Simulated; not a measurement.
# ZrTiO4: a trial structure relaxed

Aim: relax a trial structure of ZrTiO4 and see where it ends.

Program: an electronic-structure code. Level of theory: DFT PBE, scalar-relativistic, plane waves, PAW. These are calculated values, not measurements.

**1. The system as given**

The structure is tetragonal, space group P-4m2 (No. 115). Conventional cell: a = 3.605 Å, b = 3.605 Å, c = 5.189 Å, α = 90.00°, β = 90.00°, γ = 90.00°. Zr (site symmetry -4m2) has 8 O at 2.09 to 2.37 Å as nearest neighbours. Ti (site symmetry -4m2) is surrounded by 8 O at 2.09 to 2.37 Å. O (site symmetry 2mm) has 2 Zr at 2.09 Å and 2 Ti at 2.37 Å as nearest neighbours. O (site symmetry 2mm) is surrounded by 2 Ti at 2.09 Å and 2 Zr at 2.37 Å.

Structure file:

```cif
data_structure
_symmetry_space_group_name_H-M 'P 1'
_symmetry_Int_Tables_number 1
_cell_length_a 3.6047
_cell_length_b 3.6047
_cell_length_c 5.1894
_cell_angle_alpha 90.000
_cell_angle_beta 90.000
_cell_angle_gamma 90.000
_cell_volume 67.43
loop_
_atom_site_label
_atom_site_type_symbol
_atom_site_fract_x
_atom_site_fract_y
_atom_site_fract_z
_atom_site_occupancy
Zr1 Zr 0.00000 0.00000 0.00000 1
Ti1 Ti 0.50000 0.50000 0.50000 1
O1 O 0.00000 0.50000 0.20300 1
O2 O 0.00000 0.50000 0.70300 1
O3 O 0.50000 0.00000 0.29700 1
O4 O 0.50000 0.00000 0.79700 1
```

The start is an ordering of an alloy on its end members' structure types: elements ordered on the sites of the ZrO2 type, Zr/Ti on Zr (P-4m2, No. 115).

**2. The guess as it stands, on a coarse mesh**

input.yaml

```yaml
crystal:
  lattice:
    - [3.6047171, 0.0, 0.0]
    - [0.0, 3.6047171, 0.0]
    - [0.0, 0.0, 5.18940523]
  atoms:
    - { symbol: Zr, position: [0.0, 0.0, 0.0] }
    - { symbol: Ti, position: [0.5, 0.5, 0.5], spin: 1.0 }
    - { symbol: O, position: [0.0, 0.5, 0.20299999] }
    - { symbol: O, position: [0.0, 0.5, 0.70299999] }
    - { symbol: O, position: [0.5, 0.0, 0.29700001] }
    - { symbol: O, position: [0.5, 0.0, 0.79700001] }
basis:
  ecutwfc: 420
kpoints:
  mp_grid: { grid: [6, 6, 4] }
hamiltonian:
  xc: pbe
scf:
  occupations: { method: gaussian, width: 0.1 }
  lower_state_search: "off"
output:
  forces: true
  stress: true
  eigenvalues: true
  populations: true
magnetization:
  spin_polarized: true
```

Launch:

```
$ dft run input.yaml --threads 1 --pin off --max-ram 2560MiB --backend cpu --events-out ev --progress --plain --runs-dir out
```

Log (excerpt; [...] marks lines left out):

```text
Warning: RAYON_NUM_THREADS=1 ignored (pool sized by the plan → 1); use --threads N
[...]
Pseudopotentials: kind: paw
Pseudopotential: Zr, paw, valence charge 12, recommended cutoff 420 eV (normal), Zr.paw
Pseudopotential: Ti, paw, valence charge 12, recommended cutoff 420 eV (normal), Ti.paw
Pseudopotential: O, paw, valence charge 6, recommended cutoff 420 eV (normal), O.paw
Functional definition: PBE
[...]
Crystal: 6 atoms, lattice volume = 67.431 Å³
Basis set: ecut = 420 eV, 1297 PW (Γ), exchange–correlation on 50×50×72 points (8 copies of the dense FFT grid, shifted against one another)
Bands: 31, of which v1, the nominal top of the filled ones, is band 24 counted from 1 (23 counted from 0)
Symmetry: 8 space group operations
Space group: P-4m2 (ITA 115), of the structure as read, at distance tolerance 4.1e-5 Å
[...]
WARN: the starting moments were not kept: the SCF closed with an absolute magnetisation of 7.4e-6 μB, where they sum to 1 μB in size (1 site). That is at most 0.1 of that sum. Measured as dr2_m measures the in/out step, that magnetisation stands 7.8e-12 eV from none, at or under the [...]
--- Forces (eV/Å), atoms counted from 1 ---
  atom   1  Zr     0.00000000     0.00000000     0.00000000
  atom   2  Ti     0.00000000     0.00000000     0.00000000
  atom   3  O     -0.00000000     0.00000000     0.35599625
  atom   4  O      0.00000000     0.00000000    -1.58664166
  atom   5  O      0.00000000     0.00000000     1.58664166
  atom   6  O      0.00000000     0.00000000    -0.35599625
[...]
--- Stress (GPa, compression-positive) ---
      -13.569633       0.000000      -0.000000
        0.000000     -13.569633       0.000000
       -0.000000       0.000000     -10.549257
  P = ⅓ Tr σ = -12.5628 GPa (-125.628 kbar)
--- Band table (eV; the first three rows and the last of 60) ---
[...]
--- Löwdin populations: 6 sites ---
  site symbol       q [e]    m [muB]
     0     Zr     10.5495     0.0000
     1     Ti     10.5626    -0.0000
     2      O      6.6764     0.0000
     3      O      6.6731     0.0000
     4      O      6.6731     0.0000
     5      O      6.6764     0.0000
  spilling = 0.003940 (of n_electrons = 48.000000)
```

Wall time 27 s (1 thread of Intel Xeon Platinum 8259CL at 2.50GHz (Skylake/Cascade Lake), shared host); peak memory 0.44 GiB.

By site:

| atom | Löwdin electrons |
| --- | --- |
| Zr1 | 10.55 |
| Ti2 | 10.56 |
| O3 | 6.68 |
| O4 | 6.67 |
| O5 | 6.67 |
| O6 | 6.68 |

The Löwdin counts miss 0.19 of the 48 electrons, which the atomic orbitals do not span, so they are no charges.

From the probe: pressure -12.6 GPa, largest force 1.59 eV/Å, gap on this mesh 1.88 eV. A cheap, loose relaxation comes first.

**3. A loose first relaxation**

Changes to input.yaml since step 2:

```diff
@@ -28 +28,6 @@
   spin_polarized: true
+relax:
+  adjacent_minimum: "off"
+  f_tol: 0.04
+  max_steps: 70
+  cell: { stress_tol: 0.4 }
```

Launch:

```
$ dft run input.yaml --threads 1 --pin off --max-ram 2560MiB --backend cpu --events-out ev --progress --plain --runs-dir out
```

Log:

```text
Warning: RAYON_NUM_THREADS=1 ignored (pool sized by the plan → 1); use --threads N
Engine: dft, x86_64-unknown-linux-gnu
[... 5 set-up lines as earlier in the session ...]
  parameter kappa = 0.804
  parameter beta = 0.06672455060314922
  exchange = pbe_x(kappa = kappa, mu = beta*pi^2/3)
  correlation = pbe_c(beta = beta)
Crystal: 6 atoms, lattice volume = 67.431 Å³
Basis set: ecut = 420 eV, 1297 PW (Γ), exchange–correlation on 50×50×72 points (8 copies of the dense FFT grid, shifted against one another)
Bands: 31, of which v1, the nominal top of the filled ones, is band 24 counted from 1 (23 counted from 0)
[... 2 set-up lines as earlier in the session ...]
Magnetic group: BNS 115.283 (UNI 943), of the structure as read, at distance tolerance 4.1e-5 Å
k-points: 30 of 144 (time reversal used)
Non-local potential: Zr, projectors of the file, l = 0: 3, l = 1: 2, l = 2: 2, l = 3: 2
Non-local potential: Ti, projectors of the file, l = 0: 3, l = 1: 2, l = 2: 3, l = 3: 1
Non-local potential: O, projectors of the file, l = 0: 2, l = 1: 2, l = 2: 1
PAW form: soft (Blöchl's): semilocal exchange-correlation on the pseudo side does not see the compensation charge
PAW one-centre angular grid: Zr, 590 points (default); XC on 64 Gauss nodes
PAW one-centre angular grid: Ti, 590 points (default); XC on 64 Gauss nodes
PAW one-centre angular grid: O, 110 points (default); XC on 64 Gauss nodes
Initial density: superposition of atomic densities (chi_scale 0.1, normalization cell, long waves kept (reshape's long-wave potential 0.02 eV rms))
Starting moments: Σ|m| = 1 μB on 1 of 6 sites
Initial wavefunctions: pseudopotential atomic-orbital guess
Functional: x = pbe(κ = 0.804, μ = 0.2195149727645171), c = pbe(β = 0.06672455060314922)
SCF iter   1: F=—  HF=-8961.604020 eV  |F-HF|=—  |Δ(HF+E_count)|=         —  Δρ=4.96e-2 (↑4.96e-2 ↓3.54e-2)  dr2=3.17e0  dr2_m=5.64e-1  M=0.000 μB ∫|m|=0.273 μB  β_m=0.30  ethr=3.10e-3  ⟨swp⟩=5.0  Hψ=7157  notcnv=0
preconditioner: auto → Resta (q_TF=auto, 2.578 Å⁻¹)  ε∞=5.5  [insulator: Δε(μ)=2.301 eV  Ē_g=13.199 eV  σ=0.100 eV  W_gap=1.00  n_scr=20 (ndim 8)  ℏωp=27.9 eV  f_vac=0.000  D(μ)=0.00/eV (n_scr^D=0)  ε∞_Penn≈5.5]
spin=Collinear: Resta preconditioning applied to the charge; magnetization (m = ρ↑ − ρ↓) channel mixes plain (no charge-response kernel on spin).
SCF iter   2: F=—  HF=-8961.388472 eV  |F-HF|=—  |Δ(HF+E_count)|=   2.16e-1  Δρ=2.97e-2 (↑2.77e-2 ↓2.97e-2)  dr2=8.30e-1  dr2_m=2.69e-1  M=0.000 μB ∫|m|=0.291 μB  β_m=0.30  ethr=3.10e-3  ⟨swp⟩=2.0  Hψ=2641  notcnv=0  defer=119
SCF iter   3: F=—  HF=-8961.401700 eV  |F-HF|=—  |Δ(HF+E_count)|=   1.32e-2  Δρ=2.08e-2 (↑1.92e-2 ↓2.08e-2)  dr2=3.35e-1  dr2_m=1.49e-1  M=0.000 μB ∫|m|=0.238 μB  β_m=0.30  ethr=1.73e-3  ⟨swp⟩=2.0  Hψ=1969  notcnv=0  defer=120
SCF iter   4: F=—  HF=-8961.435627 eV  |F-HF|=—  |Δ(HF+E_count)|=   3.39e-2  Δρ=1.28e-2 (↑1.14e-2 ↓1.28e-2)  dr2=3.89e-2  dr2_m=8.24e-2  M=0.000 μB ∫|m|=0.196 μB  β_m=0.30  ethr=6.98e-4  ⟨swp⟩=2.2  Hψ=2855  notcnv=0  defer=120
SCF iter   5: F=—  HF=-8961.454835 eV  |F-HF|=—  |Δ(HF+E_count)|=   1.92e-2  Δρ=9.34e-3 (↑9.34e-3 ↓8.66e-3)  dr2=1.11e-2  dr2_m=4.74e-2  M=0.000 μB ∫|m|=0.157 μB  β_m=0.30  ethr=8.10e-5  ⟨swp⟩=1.7  Hψ=2471  notcnv=0  defer=114
SCF iter   6: F=—  HF=-8961.467507 eV  |F-HF|=—  |Δ(HF+E_count)|=   1.27e-2  Δρ=7.00e-3 (↑6.34e-3 ↓7.00e-3)  dr2=2.64e-3  dr2_m=2.70e-2  M=0.000 μB ∫|m|=0.129 μB  β_m=0.30  ethr=2.32e-5  ⟨swp⟩=2.0  Hψ=2845  notcnv=0  defer=113
SCF iter   7: F=—  HF=-8961.472320 eV  |F-HF|=—  |Δ(HF+E_count)|=   4.81e-3  Δρ=5.29e-3 (↑5.29e-3 ↓4.88e-3)  dr2=6.66e-4  dr2_m=1.58e-2  M=0.000 μB ∫|m|=0.104 μB  β_m=0.30  ethr=5.49e-6  ⟨swp⟩=1.9  Hψ=2142  notcnv=0  defer=113
SCF iter   8: F=—  HF=-8961.475588 eV  |F-HF|=—  |Δ(HF+E_count)|=   3.27e-3  Δρ=4.21e-3 (↑3.54e-3 ↓4.21e-3)  dr2=5.26e-4  dr2_m=9.26e-3  M=0.000 μB ∫|m|=0.086 μB  β_m=0.30  ethr=1.39e-6  ⟨swp⟩=2.0  Hψ=2869  notcnv=0  defer=113
Mixer restart at iter 8: flushing history
spin-set hold released at iteration 8 (site moments contracting): the magnetisation degrees of freedom join the quasi-Newton model from the next iteration; the mixer history was flushed
SCF iter   9: F=—  HF=-8961.476996 eV  |F-HF|=—  |Δ(HF+E_count)|=   1.41e-3  Δρ=3.03e-3 (↑3.03e-3 ↓2.97e-3)  dr2=3.30e-5  dr2_m=5.56e-3  M=0.000 μB ∫|m|=0.071 μB  β_m=0.65  ethr=1.10e-6  ⟨swp⟩=1.6  Hψ=2356  notcnv=0  defer=113
SCF iter  10: F=—  HF=-8961.480388 eV  |F-HF|=—  |Δ(HF+E_count)|=   3.39e-3  Δρ=2.16e-3 (↑9.83e-4 ↓2.16e-3)  dr2=8.05e-3  dr2_m=2.18e-4  M=0.000 μB ∫|m|=0.021 μB  β_m=0.65  ethr=6.88e-8  ⟨swp⟩=2.5  Hψ=3803  notcnv=0  defer=110
SCF iter  11: F=—  HF=-8961.479395 eV  |F-HF|=—  |Δ(HF+E_count)|=   9.94e-4  Δρ=3.67e-4 (↑3.67e-4 ↓2.29e-4)  dr2=2.45e-5  dr2_m=5.21e-5  M=0.000 μB ∫|m|=0.010 μB  β_m=0.82  ethr=6.88e-8  ⟨swp⟩=3.2  Hψ=4022  notcnv=0  defer=111
SCF iter  12: F=—  HF=-8961.479452 eV  |F-HF|=—  |Δ(HF+E_count)|=   5.69e-5  Δρ=1.87e-4 (↑1.33e-4 ↓1.87e-4)  dr2=4.13e-5  dr2_m=4.81e-6  M=0.000 μB ∫|m|=0.003 μB  β_m=0.74  ethr=5.11e-8  ⟨swp⟩=2.0  Hψ=2741  notcnv=0  defer=112
SCF iter  13: F=—  HF=-8961.479447 eV  |F-HF|=—  |Δ(HF+E_count)|=   5.09e-6  Δρ=4.96e-5 (↑4.07e-5 ↓4.96e-5)  dr2=3.04e-6  dr2_m=4.24e-7  M=0.000 μB ∫|m|=0.001 μB  β_m=0.64  ethr=5.11e-8  ⟨swp⟩=2.0  Hψ=2673  notcnv=0  defer=112
iter 14 did not close the SCF: its close was put off for a magnetic moment that had not settled (scf_convergence_deferred on its scf_iter line)
SCF iter  14: F=-8961.479446 eV  HF=-8961.479446 eV  |F-HF|=6.58e-9  |Δ(HF+E_count)|=   3.57e-7  Δρ=9.11e-6 (↑9.11e-6 ↓4.40e-6)  dr2=2.04e-8  dr2_m=2.62e-8  M=0.000 μB ∫|m|=0.000 μB  β_m=0.63  ethr=2.08e-10  ⟨swp⟩=8.0  Hψ=7634  notcnv=0
iter 15 did not close the SCF: its close was put off for a magnetic moment that had not settled (scf_convergence_deferred on its scf_iter line)
SCF iter  15: F=-8961.479446 eV  HF=-8961.479446 eV  |F-HF|=5.03e-9  |Δ(HF+E_count)|=   1.85e-8  Δρ=2.56e-6 (↑2.49e-6 ↓2.56e-6)  dr2=1.00e-9  dr2_m=3.75e-9  M=0.000 μB ∫|m|=0.000 μB  β_m=0.82  ethr=4.26e-11  ⟨swp⟩=1.5  Hψ=5452  notcnv=0
SCF iter  16: F=-8961.479446 eV  HF=-8961.479446 eV  |F-HF|=1.02e-10  |Δ(HF+E_count)|=   6.15e-9  Δρ=2.75e-7 (↑2.73e-7 ↓2.75e-7)  dr2=7.73e-11  dr2_m=3.46e-11  M=0.000 μB ∫|m|=0.000 μB  ethr=2.08e-12  ⟨swp⟩=1.0  Hψ=5117  notcnv=0
WARN: the starting moments were not kept: the SCF closed with an absolute magnetisation of 7.4e-6 μB, where they sum to 1 μB in size (1 site). That is at most 0.1 of that sum. Measured as dr2_m measures the in/out step, that magnetisation stands 7.8e-12 eV from none, at or under the dr2_threshold of 1.0e-7 eV: it is no larger than a step whose dr2_m would equal this threshold. The system may hold no moment; this SCF shows only that its start led to no more than that. To try another start: raise the starting moments (crystal.atoms[].spin, magnetization.per_species, magnetization.initial_magnetization, or on a non-collinear deck that types none of these the spinor_matrix: blocks that start its atoms; where the total moment is fixed, keep their sum and leave initial_magnetization as it is; typed ones take the place of any that the run laid by itself, positive ones on a crystal's lanthanoids without a Hubbard term where scf.initial_density.shell_occupations: [] is typed) or, if the notice of its spin-set hold's release reads "site moments contracting" or "site moments show no strong build", lengthen the hold (scf.mixing.spin_hold: { on: { confirm: 4 } }). Each may lead to a state that holds a moment. A second SCF, from the converged charge density, with the starting moments and any scf.initial_density.shell_occupations laid on it anew, would have followed, and was not run: the deck does not ask for one (magnetization.retry_lost_moments is false, the default). To let it run, set magnetization.retry_lost_moments: true and run the deck again, where that key's refused combinations let it; where memory then withholds it, that run's warning says so.
SCF 1 converged in 16 iterations: F = -8961.479446 eV  dr2 = 7.73e-11
relax step   1: F+E_penalty+E_count = -8961.47944630 eV  Δ(F+E_penalty+E_count) = +0.000e0 eV  max|allowed force component| = 1.587e0 eV/Å  Δτ_max = 0.0000 Å  P = -12.563 GPa  Ω = 67.431 Å³  (16 SCF iters, dr2 threshold 1.00e-7 eV, accepted)
[... from here on, the SCF cycles and remarks between the steps are left out ...]
relax step   2: F+E_penalty+E_count = -8961.82542481 eV  Δ(F+E_penalty+E_count) = -3.460e-1 eV  max|allowed force component| = 6.212e-1 eV/Å  Δτ_max = 0.0830 Å  P = -1.759 GPa  Ω = 63.732 Å³  energy of the carried Pulay correction = +1.751e-2 eV  (9 SCF iters, dr2 threshold 6.00e-7 eV, accepted)
relax step   3: F+E_penalty+E_count = -8961.88784183 eV  Δ(F+E_penalty+E_count) = -6.242e-2 eV  max|allowed force component| = 3.146e-1 eV/Å  Δτ_max = 0.0441 Å  P = +2.286 GPa  Ω = 63.197 Å³  energy of the carried Pulay correction = +2.012e-2 eV  (8 SCF iters, dr2 threshold 6.00e-7 eV, accepted)
relax step   4: F+E_penalty+E_count = -8961.93395516 eV  Δ(F+E_penalty+E_count) = -4.611e-2 eV  max|allowed force component| = 8.605e-2 eV/Å  Δτ_max = 0.0841 Å  P = +3.130 GPa  Ω = 64.291 Å³  energy of the carried Pulay correction = +1.480e-2 eV  (8 SCF iters, dr2 threshold 6.00e-7 eV, accepted)
relax step   5: F+E_penalty+E_count = -8961.93470639 eV  Δ(F+E_penalty+E_count) = -7.512e-4 eV  max|allowed force component| = 1.441e-1 eV/Å  Δτ_max = 0.0057 Å  P = -0.246 GPa  Ω = 65.228 Å³  energy of the carried Pulay correction = +1.031e-2 eV  (8 SCF iters, dr2 threshold 6.00e-7 eV, accepted)
relax step   6: F+E_penalty+E_count = -8961.93719054 eV  Δ(F+E_penalty+E_count) = -2.484e-3 eV  max|allowed force component| = 1.213e-2 eV/Å  Δτ_max = 0.0104 Å  P = -0.335 GPa  Ω = 65.306 Å³  energy of the carried Pulay correction = +9.938e-3 eV  (6 SCF iters, dr2 threshold 6.00e-7 eV, accepted)
relax step   7: F+E_penalty+E_count = -8961.93795851 eV  Δ(F+E_penalty+E_count) = -7.680e-4 eV  max|allowed force component| = 3.694e-3 eV/Å  Δτ_max = 0.0012 Å  P = +0.001 GPa  Ω = 65.218 Å³  energy of the carried Pulay correction = +1.036e-2 eV  (6 SCF iters, dr2 threshold 6.00e-7 eV, accepted)
relax step   8: F+E_penalty+E_count = -8961.93158138 eV  Δ(F+E_penalty+E_count) = +6.377e-3 eV  max|allowed force component| = 4.224e-3 eV/Å  Δτ_max = 0.0000 Å  P = -0.178 GPa  Ω = 65.218 Å³  stress off target by 3.05e-1 GPa  SCF on the basis re-selected at this cell (its energy is not comparable with the rows above)  (6 SCF iters)
basis re-selected at this cell: Δ(F+E_penalty+E_count) = +6.377e-3 eV, ΔP = -0.178 GPa vs the last step (what re-selecting the basis moved, of the pressure what is left beyond the Pulay correction that the steps carried, after the strain that the cell walked since its last selection, with what the two solves' SCF thresholds leave and, on support functions, any second-order correction that the steps lacked; it is no measure of the basis error at this ecutwfc). The dense FFT grid was sized anew with the basis: this SCF ran on 24×24×36 points, the steps before it on 25×25×36, so part of this shift can come from that change (see relax.cell in the input reference). This SCF's stress stands 3.05e-1 GPa from its target on what of the cell is left free (relax.cell.stress_tol is 4.00e-1 GPa) and its largest allowed force component is 4.22e-3 eV/Å (relax.f_tol is 4.00e-2 eV/Å): within both
SCF converged after 6 iterations
Magnetization: 0.0000 μB (24.0000 up, 24.0000 down)
Absolute magnetization: 0.0000 μB (∫|ρ↑−ρ↓|, with the PAW one-centre terms)
Spin contamination: 0.0000 ħ² per cell (⟨S²⟩ above its minimum at these occupations)
Per-site moments (μB) at R_I (Å): [(1.5564391402000436e-8, 0.8323008135929164), (2.1799188861617939e-7, 0.8085147732486031), (-3.919078923616505e-8, 0.8323008135929164), (-1.9116439438054012e-7, 0.8085147732486034), (-1.9116439451715965e-7, 0.8085147732486031), (-3.919078932921197e-8, 0.8323008135929165)]
Free energy (F): -8961.931581 eV
Harris-Foulkes:  -8961.931581 eV  (|F-HF|=4.69e-10)
Internal energy: -8961.931581 eV  (E = F + TS)
E sigma→0 (E₀):  -8961.931581 eV
Fermi energy:    11.286220 eV
--- Per-component energies (eV) ---
  E_band       = -260.454794
  E_kinetic    = 1308.719444
  E_local      = -2641.342509  (includes V_loc(G=0)·N_el)
  E_nonlocal   = 270.721039
  E_hartree    = 941.453374
  E_xc         = -557.627721
  E_vxc        = -693.881903  (∫ρ·V_xc dr)
  E_paw        = -4629.621436  (= ΣΔE_a)
  E_vpaw       = -387.586876  (= ΣTr[D̂ρ^β])
  E_aug_tail   = 0.010036  (compensation charges beyond the density's cutoff)
  E_ewald      = -3654.243808
  E_smearing   = -0.000000  (= −TS)
  E_closure    = 0.000000  (closes the sum)
  Σ components = -8961.931581   (vs F -8961.931581, Δ=0.00e0)
--- Forces (eV/Å), atoms counted from 1 ---
  atom   1  Zr     0.00000000     0.00000000     0.00000000
  atom   2  Ti     0.00000000     0.00000000     0.00000000
  atom   3  O     -0.00000000    -0.00000000     0.00233130
  atom   4  O      0.00000000     0.00000000    -0.00422372
  atom   5  O      0.00000000     0.00000000     0.00422372
  atom   6  O     -0.00000000    -0.00000000    -0.00233130
  max |Σ_I F_I| component: 1.18e-16 eV/Å
--- Stress (GPa, compression-positive) ---
       -0.305160      -0.000000      -0.000000
       -0.000000      -0.305160      -0.000000
       -0.000000      -0.000000       0.077426
  P = ⅓ Tr σ = -0.1776 GPa (-1.776 kbar)
--- Band table (eV; the first three rows and the last of 60) ---
  k-point 0 ↑: bands = ["-46.6423", "-37.1383", "-22.9228", "-22.7676", "-22.7676", "-15.4688", "-15.1603", "-15.1603", "-7.6238", "-6.2231", "-6.0202", "-5.5156", "5.4806", "5.5837", "5.8537", "5.8537", "7.4997", "7.4997", "8.4291", "8.4291", "8.6514", "9.8109", "10.0370", "10.0370", "12.4857", "13.4267", "14.9771", "15.0030", "15.2719", "15.2719", "15.6659"]
[... 3 lines left out ...]
--- Relaxed structure (7 steps of the walk, 7 accepted, 1 SCFs on fresh bases) ---
  F+E_penalty+E_count = -8961.93158138 eV   max|allowed force component| = 4.224e-3 eV/Å   (the final SCF, on the basis selected at the relaxed cell)
  cell:  # Å, volume = 65.2179 Å³
    - [3.515065581865186, 6.82262776784714e-34, -1.364525553569428e-33]
    - [6.82262776784714e-34, 3.515065581865186, 0.0]
    - [-1.9643916145768652e-33, 0.0, 5.278369349173256]
  atoms:
    - { symbol: Zr, position: [3.38377630645481e-34, -4.834641680490077e-86, 4.457090036570034e-19] }
    - { symbol: Ti, position: [0.5, 0.5, 0.5] }
    - { symbol: O, position: [9.79514193973761e-35, 0.5, 0.18775755756915277] }
    - { symbol: O, position: [3.3837763064548096e-34, 0.5, 0.6643786748454477] }
    - { symbol: O, position: [0.5, -2.1382117680737565e-50, 0.3356213251545526] }
    - { symbol: O, position: [0.5, -2.1382117680737565e-50, 0.8122424424308471] }
--- Löwdin populations: 6 sites ---
  site symbol       q [e]    m [muB]
     0     Zr     10.6033     0.0000
     1     Ti     10.6063     0.0000
     2      O      6.6546    -0.0000
     3      O      6.6498    -0.0000
     4      O      6.6498    -0.0000
     5      O      6.6546    -0.0000
  spilling = 0.003782 (of n_electrons = 48.000000)
```

Run time: 2.3 min. Hardware: 1 thread of Intel Xeon Platinum 8259CL at 2.50GHz (Skylake/Cascade Lake), shared host; peak memory 0.45 GiB.

The steps of the relaxation:

```
step  E - E(step 1) (eV/cell)  largest force component (eV/Å)  pressure (GPa)  volume (Å³)
   1                   0.0000                          1.5866          -12.56        67.43
   2                  -0.3460                          0.6212           -1.76        63.73
   3                  -0.4084                          0.3146            2.29        63.20
   4                  -0.4545                          0.0861            3.13        64.29
   5                  -0.4553                          0.1441           -0.25        65.23
   6                  -0.4577                          0.0121           -0.33        65.31
   7                  -0.4585                          0.0037            0.00        65.22
   8                  -0.4521                          0.0042           -0.18        65.22
```

Step 1 is the start. Step 8 repeats the geometry before it on a plane-wave basis chosen anew for that cell, so its energy need not be comparable with the rows above.

|  | before | after | change |
| --- | --- | --- | --- |
| a (Å) | 3.605 | 3.515 | -2.5 % |
| b (Å) | 3.605 | 3.515 | -2.5 % |
| c (Å) | 5.189 | 5.278 | +1.7 % |
| volume (Å³/atom) | 11.24 | 10.87 | -3.3 % |
| shortest distance (Å) | 2.088 | 1.960 | -6.1 % |
| space group (0.01 Å) | P-4m2 | P-4m2 | same |

The run keeps the 8 symmetry operations of the start, so it could not have lowered the symmetry.

By site:

| atom | Löwdin electrons |
| --- | --- |
| Zr1 | 10.60 |
| Ti2 | 10.61 |
| O3 | 6.65 |
| O4 | 6.65 |
| O5 | 6.65 |
| O6 | 6.65 |

The Löwdin counts miss 0.18 of the 48 electrons, which the atomic orbitals do not span, so they are no charges.

(Part 1 of 3 ends here.)
